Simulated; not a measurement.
# PtC: a trial structure relaxed, part 3 of 3

Aim: relax PtC from this start, zinc blende type (F-43m, No. 216), and see where it ends.

DFT PBE, scalar-relativistic, plane waves, PAW.

### 8 Random kick, then relaxation (candidate A)


Atoms are moved at random (σ = 0.1 Å a coordinate) and the cell is strained at random by about 1.5 %.

The input, input.yaml:

```yaml
crystal:
  lattice:
    - [-2.3448753851, 0.0372112222, -2.318166963]
    - [-2.4245305523, -4.79629396, 2.4722445745]
    - [-2.4694761941, 4.7668171575, 2.3683453276]
  atoms:
    - { symbol: Pt, position: [0.5204512373, 0.4792573641, 0.0014267199] }
    - { symbol: Pt, position: [0.9563310996, 0.0184247535, 0.0226891892] }
    - { symbol: Pt, position: [-0.0021447424, 0.4989474187, 0.4856939979] }
    - { symbol: Pt, position: [0.4868783764, -0.0046309741, 0.4907449336] }
    - { symbol: C, position: [0.5327798873, 0.8692726472, 0.1406783057] }
    - { symbol: C, position: [-0.0539899585, 0.389304243, 0.114327295] }
    - { symbol: C, position: [0.0288945656, 0.8923844992, 0.6335434474] }
    - { symbol: C, position: [0.5307995346, 0.3570400485, 0.6108961113] }
basis:
  ecutwfc: 420
kpoints:
  mp_grid: { grid: [8, 4, 4] }
hamiltonian:
  xc: pbe
scf:
  occupations: { method: gaussian, width: 0.1 }
output:
  forces: true
  stress: true
  eigenvalues: true
relax:
  adjacent_minimum: "off"
  f_tol: 0.015
  max_steps: 120
  cell: { stress_tol: 0.15 }
```

Run with:

```
dft run input.yaml --threads 1 --pin off --max-ram 2560MiB --backend cpu --events-out ev --progress --plain --runs-dir out
```

Standard output:

```text
Warning: RAYON_NUM_THREADS=1 ignored (pool sized by the plan → 1); use --threads N
Engine: dft, aarch64-unknown-linux-gnu
Pseudopotentials: kind: paw
Pseudopotential: Pt, paw, valence charge 18, recommended cutoff 420 eV (normal), Pt.paw
Pseudopotential: C, paw, valence charge 4, recommended cutoff 420 eV (normal), C.paw
Functional definition: PBE
  parameter kappa = 0.804
  parameter beta = 0.06672455060314922
  exchange = pbe_x(kappa = kappa, mu = beta*pi^2/3)
  correlation = pbe_c(beta = beta)
Crystal: 8 atoms, lattice volume = 108.505 Å³
Basis set: ecut = 420 eV, 2121 PW (Γ), exchange–correlation on 48×80×80 points (8 copies of the dense FFT grid, shifted against one another)
Bands: 53, of which v1, the nominal top of the filled ones, is band 44 counted from 1 (43 counted from 0)
Symmetry: 1 space group operations
Space group: P1 (ITA 1), of the structure as read, at distance tolerance 4.8e-5 Å
k-points: 68 of 128 (time reversal used)
Non-local potential: Pt, projectors of the file, l = 0: 3, l = 1: 2, l = 2: 2, l = 3: 1
Non-local potential: C, projectors of the file, l = 0: 2, l = 1: 2, l = 2: 1
PAW form: soft (Blöchl's): semilocal exchange-correlation on the pseudo side does not see the compensation charge
PAW one-centre angular grid: Pt, 590 points (default); XC on 64 Gauss nodes
PAW one-centre angular grid: C, 110 points (default); XC on 64 Gauss nodes
Initial density: superposition of atomic densities (neutral atoms: chi_scale 0, normalization atom), corrected by the library's trained network
Initial wavefunctions: pseudopotential atomic-orbital guess
Functional: x = pbe(κ = 0.804, μ = 0.2195149727645171), c = pbe(β = 0.06672455060314922)
SCF iter   1: F=—  HF=-51087.089169 eV  |F-HF|=—  |Δ(HF+E_count)|=         —  Δρ=9.40e-3  dr2=1.56e-1  ethr=1.77e-3  ⟨swp⟩=5.8  Hψ=12957  notcnv=0
preconditioner: auto → Kerker (q_TF=auto, 2.635 Å⁻¹)  [metal: Δε(μ)=0.002 eV  Ē_g=8.081 eV  σ=0.100 eV  W_gap=0.01  n_scr=34 (ndim 8)  ℏωp=26.7 eV  f_vac=0.007  D(μ)=3.88/eV (n_scr^D=30)]
SCF iter   2: F=—  HF=-51087.071493 eV  |F-HF|=—  |Δ(HF+E_count)|=   1.77e-2  Δρ=4.75e-3  dr2=4.79e-2  ethr=1.78e-4  ⟨swp⟩=1.0  Hψ=4148  notcnv=0
SCF iter   3: F=—  HF=-51087.064931 eV  |F-HF|=—  |Δ(HF+E_count)|=   6.56e-3  Δρ=8.32e-4  dr2=2.21e-3  ethr=5.45e-5  ⟨swp⟩=2.6  Hψ=5180  notcnv=0
SCF iter   4: F=—  HF=-51087.064592 eV  |F-HF|=—  |Δ(HF+E_count)|=   3.39e-4  Δρ=2.45e-4  dr2=1.98e-4  ethr=2.51e-6  ⟨swp⟩=1.9  Hψ=5342  notcnv=0
SCF iter   5: F=—  HF=-51087.064567 eV  |F-HF|=—  |Δ(HF+E_count)|=   2.48e-5  Δρ=7.36e-5  dr2=1.13e-5  ethr=2.25e-7  ⟨swp⟩=2.5  Hψ=5034  notcnv=0
SCF iter   6: F=—  HF=-51087.064549 eV  |F-HF|=—  |Δ(HF+E_count)|=   1.84e-5  Δρ=2.43e-5  dr2=1.06e-6  ethr=1.28e-8  ⟨swp⟩=2.5  Hψ=5251  notcnv=0
SCF iter   7: F=-51087.064549 eV  HF=-51087.064549 eV  |F-HF|=1.93e-9  |Δ(HF+E_count)|=   2.04e-7  Δρ=6.77e-6  dr2=7.32e-8  ethr=1.14e-10  ⟨swp⟩=7.9  Hψ=14029  notcnv=0
SCF 1 converged in 7 iterations: F = -51087.064549 eV  dr2 = 7.32e-8
relax step   1: F+E_penalty+E_count = -51087.06454899 eV  Δ(F+E_penalty+E_count) = +0.000e0 eV  max|allowed force component| = 4.238e0 eV/Å  Δτ_max = 0.0000 Å  P = +2.867 GPa  Ω = 108.505 Å³  (7 SCF iters, dr2 threshold 1.00e-7 eV, accepted)
Crystal: 8 atoms, lattice volume = 105.489 Å³
Basis set: ecut = 420 eV, 2071 PW (Γ), exchange–correlation on 48×80×80 points (8 copies of the dense FFT grid, shifted against one another)
Initial density: handed on by an earlier stage of this run
Initial wavefunctions: those handed on with the density
iter 1 solved again at ethr=3.66e-4 eV; its pass at ethr=3.10e-3 eV (dr2=3.22e-1 eV) is discarded
SCF iter   1: F=—  HF=-51088.314567 eV  |F-HF|=—  |Δ(HF+E_count)|=         —  Δρ=2.17e-2  dr2=3.25e-1  ethr=3.66e-4  ⟨swp⟩=1.0  Hψ=14751  notcnv=0
preconditioner: auto → Kerker (q_TF=auto, 2.647 Å⁻¹)  [metal: Δε(μ)=0.004 eV  Ē_g=8.193 eV  σ=0.100 eV  W_gap=0.02  n_scr=30 (ndim 8)  ℏωp=27.1 eV  f_vac=0.002  D(μ)=3.53/eV (n_scr^D=30)]
SCF iter   2: F=—  HF=-51088.266903 eV  |F-HF|=—  |Δ(HF+E_count)|=   4.77e-2  Δρ=1.12e-2  dr2=8.46e-2  ethr=3.66e-4  ⟨swp⟩=1.0  Hψ=3604  notcnv=0
SCF iter   3: F=—  HF=-51088.249562 eV  |F-HF|=—  |Δ(HF+E_count)|=   1.73e-2  Δρ=1.18e-3  dr2=1.32e-3  ethr=9.62e-5  ⟨swp⟩=2.6  Hψ=6177  notcnv=0
SCF iter   4: F=—  HF=-51088.249461 eV  |F-HF|=—  |Δ(HF+E_count)|=   1.01e-4  Δρ=2.62e-4  dr2=1.48e-4  ethr=1.50e-6  ⟨swp⟩=2.2  Hψ=6423  notcnv=0
SCF iter   5: F=—  HF=-51088.249442 eV  |F-HF|=—  |Δ(HF+E_count)|=   1.89e-5  Δρ=7.91e-5  dr2=1.71e-5  ethr=1.68e-7  ⟨swp⟩=1.1  Hψ=3721  notcnv=0
SCF iter   6: F=—  HF=-51088.249441 eV  |F-HF|=—  |Δ(HF+E_count)|=   1.23e-6  Δρ=2.61e-5  dr2=1.44e-6  ethr=1.94e-8  ⟨swp⟩=2.3  Hψ=5168  notcnv=0
SCF iter   7: F=-51088.249441 eV  HF=-51088.249441 eV  |F-HF|=1.10e-8  |Δ(HF+E_count)|=   6.09e-8  Δρ=8.58e-6  dr2=1.34e-7  ethr=9.09e-10  ⟨swp⟩=5.5  Hψ=12694  notcnv=0
SCF 2 converged in 7 iterations: F = -51088.249441 eV  dr2 = 1.34e-7
relax step   2: F+E_penalty+E_count = -51088.24944095 eV  Δ(F+E_penalty+E_count) = -1.185e0 eV  max|allowed force component| = 2.102e0 eV/Å  Δτ_max = 0.1365 Å  P = +2.085 GPa  Ω = 105.489 Å³  energy of the carried Pulay correction = +4.496e-3 eV  (7 SCF iters, dr2 threshold 8.00e-7 eV, accepted)
Crystal: 8 atoms, lattice volume = 105.431 Å³
Basis set: ecut = 420 eV, 2069 PW (Γ), exchange–correlation on 48×80×80 points (8 copies of the dense FFT grid, shifted against one another)
iter 1 solved again at ethr=3.28e-4 eV; its pass at ethr=3.10e-3 eV (dr2=2.88e-1 eV) is discarded
SCF iter   1: F=—  HF=-51088.813144 eV  |F-HF|=—  |Δ(HF+E_count)|=         —  Δρ=2.08e-2  dr2=2.87e-1  ethr=3.28e-4  ⟨swp⟩=1.0  Hψ=14745  notcnv=0
preconditioner: auto → Kerker (q_TF=auto, 2.647 Å⁻¹)  [metal: Δε(μ)=0.026 eV  Ē_g=8.169 eV  σ=0.100 eV  W_gap=0.15  n_scr=32 (ndim 8)  ℏωp=27.1 eV  f_vac=0.003  D(μ)=3.80/eV (n_scr^D=30)]
SCF iter   2: F=—  HF=-51088.764040 eV  |F-HF|=—  |Δ(HF+E_count)|=   4.91e-2  Δρ=1.11e-2  dr2=8.80e-2  ethr=3.26e-4  ⟨swp⟩=1.0  Hψ=3604  notcnv=0
SCF iter   3: F=—  HF=-51088.741605 eV  |F-HF|=—  |Δ(HF+E_count)|=   2.24e-2  Δρ=1.24e-3  dr2=1.29e-3  ethr=1.00e-4  ⟨swp⟩=2.1  Hψ=5268  notcnv=0
SCF iter   4: F=—  HF=-51088.741508 eV  |F-HF|=—  |Δ(HF+E_count)|=   9.71e-5  Δρ=2.89e-4  dr2=1.29e-4  ethr=1.47e-6  ⟨swp⟩=2.7  Hψ=6555  notcnv=0
SCF iter   5: F=—  HF=-51088.741491 eV  |F-HF|=—  |Δ(HF+E_count)|=   1.69e-5  Δρ=9.02e-5  dr2=1.15e-5  ethr=1.46e-7  ⟨swp⟩=2.1  Hψ=5507  notcnv=0
SCF iter   6: F=—  HF=-51088.741493 eV  |F-HF|=—  |Δ(HF+E_count)|=   2.09e-6  Δρ=2.26e-5  dr2=8.00e-7  ethr=1.30e-8  ⟨swp⟩=2.0  Hψ=5226  notcnv=0
SCF iter   7: F=-51088.741494 eV  HF=-51088.741494 eV  |F-HF|=3.81e-9  |Δ(HF+E_count)|=   1.92e-7  Δρ=7.01e-6  dr2=9.62e-8  ethr=9.09e-10  ⟨swp⟩=6.4  Hψ=12525  notcnv=0
SCF 3 converged in 7 iterations: F = -51088.741494 eV  dr2 = 9.62e-8
relax step   3: F+E_penalty+E_count = -51088.74149362 eV  Δ(F+E_penalty+E_count) = -4.921e-1 eV  max|allowed force component| = 7.476e-2 eV/Å  Δτ_max = 0.1566 Å  P = -0.791 GPa  Ω = 105.431 Å³  energy of the carried Pulay correction = +4.584e-3 eV  (7 SCF iters, dr2 threshold 8.00e-7 eV, accepted)
Crystal: 8 atoms, lattice volume = 104.723 Å³
Basis set: ecut = 420 eV, 2051 PW (Γ), exchange–correlation on 48×80×80 points (8 copies of the dense FFT grid, shifted against one another)
iter 1 solved again at ethr=6.21e-6 eV; its pass at ethr=3.10e-3 eV (dr2=5.46e-3 eV) is discarded
SCF iter   1: F=—  HF=-51088.744533 eV  |F-HF|=—  |Δ(HF+E_count)|=         —  Δρ=2.18e-3  dr2=5.49e-3  ethr=6.21e-6  ⟨swp⟩=2.8  Hψ=13689  notcnv=0
preconditioner: auto → Kerker (q_TF=auto, 2.650 Å⁻¹)  [metal: Δε(μ)=0.005 eV  Ē_g=8.219 eV  σ=0.100 eV  W_gap=0.03  n_scr=30 (ndim 8)  ℏωp=27.2 eV  f_vac=0.003  D(μ)=3.86/eV (n_scr^D=30)]
SCF iter   2: F=—  HF=-51088.743683 eV  |F-HF|=—  |Δ(HF+E_count)|=   8.50e-4  Δρ=1.07e-3  dr2=1.31e-3  ethr=6.21e-6  ⟨swp⟩=1.0  Hψ=3604  notcnv=0
SCF iter   3: F=—  HF=-51088.743335 eV  |F-HF|=—  |Δ(HF+E_count)|=   3.48e-4  Δρ=1.75e-4  dr2=3.98e-5  ethr=1.49e-6  ⟨swp⟩=2.3  Hψ=4901  notcnv=0
SCF iter   4: F=—  HF=-51088.743309 eV  |F-HF|=—  |Δ(HF+E_count)|=   2.59e-5  Δρ=3.50e-5  dr2=6.63e-7  ethr=4.53e-8  ⟨swp⟩=2.0  Hψ=4892  notcnv=0
iter 5 did not close the SCF: its close was put off for the readings that it lacked (scf_convergence_deferred on its scf_iter line)
SCF iter   5: F=-51088.743309 eV  HF=-51088.743309 eV  |F-HF|=8.51e-10  |Δ(HF+E_count)|=   1.31e-7  Δρ=6.16e-6  dr2=5.33e-8  ethr=7.53e-10  ⟨swp⟩=2.2  Hψ=5702  notcnv=0
SCF iter   6: F=-51088.743309 eV  HF=-51088.743309 eV  |F-HF|=3.64e-10  |Δ(HF+E_count)|=   1.41e-8  Δρ=1.70e-6  dr2=5.27e-9  ethr=6.05e-11  ⟨swp⟩=1.5  Hψ=9750  notcnv=0
SCF 4 converged in 6 iterations: F = -51088.743309 eV  dr2 = 5.27e-9
relax step   4: F+E_penalty+E_count = -51088.74330925 eV  Δ(F+E_penalty+E_count) = -1.816e-3 eV  max|allowed force component| = 6.374e-2 eV/Å  Δτ_max = 0.0070 Å  P = +0.682 GPa  Ω = 104.723 Å³  energy of the carried Pulay correction = +5.658e-3 eV  (6 SCF iters, dr2 threshold 8.00e-7 eV, accepted)
Crystal: 8 atoms, lattice volume = 105.059 Å³
Basis set: ecut = 420 eV, 2055 PW (Γ), exchange–correlation on 48×80×80 points (8 copies of the dense FFT grid, shifted against one another)
iter 1 solved again at ethr=2.39e-6 eV; its pass at ethr=3.10e-3 eV (dr2=2.10e-3 eV) is discarded
SCF iter   1: F=—  HF=-51088.744611 eV  |F-HF|=—  |Δ(HF+E_count)|=         —  Δρ=1.65e-3  dr2=2.10e-3  ethr=2.39e-6  ⟨swp⟩=3.0  Hψ=13387  notcnv=0
preconditioner: auto → Kerker (q_TF=auto, 2.649 Å⁻¹)  [metal: Δε(μ)=0.023 eV  Ē_g=8.200 eV  σ=0.100 eV  W_gap=0.13  n_scr=32 (ndim 8)  ℏωp=27.1 eV  f_vac=0.003  D(μ)=4.02/eV (n_scr^D=30)]
SCF iter   2: F=—  HF=-51088.744282 eV  |F-HF|=—  |Δ(HF+E_count)|=   3.29e-4  Δρ=8.62e-4  dr2=5.48e-4  ethr=2.39e-6  ⟨swp⟩=1.0  Hψ=3604  notcnv=0
SCF iter   3: F=—  HF=-51088.744108 eV  |F-HF|=—  |Δ(HF+E_count)|=   1.74e-4  Δρ=1.19e-4  dr2=1.71e-5  ethr=6.23e-7  ⟨swp⟩=2.5  Hψ=5413  notcnv=0
iter 4 did not close the SCF: its close was put off for the readings that it lacked (scf_convergence_deferred on its scf_iter line)
SCF iter   4: F=-51088.744105 eV  HF=-51088.744105 eV  |F-HF|=1.68e-8  |Δ(HF+E_count)|=   3.56e-6  Δρ=2.83e-5  dr2=5.14e-7  ethr=1.94e-8  ⟨swp⟩=2.0  Hψ=5372  notcnv=0
iter 5 did not close the SCF: its close was put off for the readings that it lacked (scf_convergence_deferred on its scf_iter line)
SCF iter   5: F=-51088.744105 eV  HF=-51088.744105 eV  |F-HF|=5.67e-9  |Δ(HF+E_count)|=   8.59e-8  Δρ=5.98e-6  dr2=5.08e-8  ethr=5.84e-10  ⟨swp⟩=2.0  Hψ=5592  notcnv=0
```

Wall time 3 min (1 thread of Arm Neoverse V2, shared host).

The run hit its time limit, so its numbers aren't used.

### 9 Results

This closing draws on all 3 parts.

Formation energies count from the elements, computed with the same settings in runs not shown here.

Rows marked E are candidates relaxed earlier by the same steps.

```
candidate                               start  space group at the end  atoms  volume (Å³/atom)  energy above the lowest (meV/atom)  gap on the mesh (eV)  formation energy (eV/atom)
        A   zinc blende type (F-43m, No. 216)                   F-43m      2             13.13                                 0.0                  0.00                      +0.888
       E2     rock salt type (Fm-3m, No. 225)                   Fm-3m      2             11.14                               577.5                  0.00                      +1.465
       E1  CuAu (L1_0) type (P4/mmm, No. 123)                   Pm-3m      2             11.07                              1109.2                  0.00                      +1.997
```

The lowest is A, in F-43m; E2 follows 578 meV/atom higher. The ranking holds among these candidates alone. The lowest formation energy here, +0.89 eV/atom, is positive, so the elements lie lower than the structures tried; another structure of the compound can lie lower. The runs treat Pt without spin-orbit coupling.
